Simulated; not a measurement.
# Ta2Be: the cost of one run

Program: the Python package of the program. Level of theory: DFT PBE, plane waves, PAW. These are calculated values, not measurements.

### Step 1. Starting point

Symmetry: I4/mcm, No. 140, tetragonal system. Conventional cell: a = 6.019 Å, b = 6.019 Å, c = 4.902 Å, α = 90.00°, β = 90.00°, γ = 90.00°. Ta (site symmetry m2m) is surrounded by 4 Be at 2.57 Å and 3 Ta at 2.73 to 2.89 Å. Around Be (site symmetry 422) lie 2 Be at 2.45 Å and 8 Ta at 2.57 Å.

No structure file is read: the coordinates are typed or built in the script.

### Step 2. Script

File smear.py:

```python
"""How the energy of Ta2Be depends on the smearing."""

import argparse
import warnings

import dft as az

parser = argparse.ArgumentParser(description="How the energy of Ta2Be depends on the smearing.")
parser.add_argument("--cutoff", type=float, required=True, help="plane-wave cutoff (eV)")
parser.add_argument("--k-length", type=int, required=True, help="k-point sampling")
parser.add_argument("--functional", required=True, help="exchange-correlation functional")
args = parser.parse_args()


def main() -> None:
    warnings.simplefilter("ignore", az.DeckWarning)

    structure = (
        az.Lattice.from_parameters(6.018899, 6.018899, 4.902312, alpha=90, beta=90, gamma=90)
        .space_group(140, hermann_mauguin="I4/mcm")
        .atom("Ta", [0.1602, 0.3398, 0.5])
        .atom("Be", [0.0, 0.0, 0.25])
        .primitive()
    )

    job = structure.calculation()
    job = job.basis(args.cutoff).kpoints(length=args.k_length)
    job = job.functional(args.functional)
    job = job.pseudopotentials("paw")
    job = job.stress()

    rows = []
    for value in [0.5, 0.3, 0.2, 0.1]:
        r = job.occupations("cold", width=value).run(threads=1).report
        rows.append((value, r["free_energy_ev"] / len(r["lattice"]["sites"]), r["n_iterations"], sum(r["stress_gpa"][i][i] for i in range(3)) / 3, r["n_kpoints"]))

    print("  width (eV)   F/atom (eV)    iterations       P (GPa)      k-points")
    for row in rows:
        print(f"{str(row[0]):>12s}  {row[1]:12.5f}  {row[2]:12d}  {row[3]:12.3f}  {row[4]:12d}")

    # the last row is the reference
    for row in rows[:-1]:
        shift = 1000 * (row[1] - rows[-1][1])
        print(f"{row[0]}: {shift:+.2f} meV/atom" + ("  (within 5 meV)" if abs(shift) < 5 else ""))


if __name__ == "__main__":
    main()
```

### Step 3. What the engine is handed

The engine receives this input (first run):

```yaml
crystal:
  lattice:
    a: 6.018899
    b: 6.018899
    c: 4.902312
    alpha: 90.0
    beta: 90.0
    gamma: 90.0
  space_group: 140
  setting:
    hermann_mauguin: I4/mcm
  atoms:
    - { symbol: Ta, position: [0.1602, 0.3398, 0.5] }
    - { symbol: Be, position: [0.0, 0.0, 0.25] }
  reduce_to_primitive: true
basis:
  ecutwfc: 470.0
kpoints:
  mp_grid:
    grid: [6, 6, 6]
hamiltonian:
  xc: pbe
  pseudopotentials:
    kind: paw
scf:
  occupations:
    method: cold
    width: 0.5
output:
  stress: true
```

### Step 4. The run

Launch:

```sh
$ python smear.py --cutoff 470.0 --k-length 24 --functional PBE
```

Q: Estimate wall time and peak memory on 1 thread of Intel Xeon Platinum 8488C (Sapphire Rapids), shared host.

About 14 s, with a peak of 0.47 GiB.
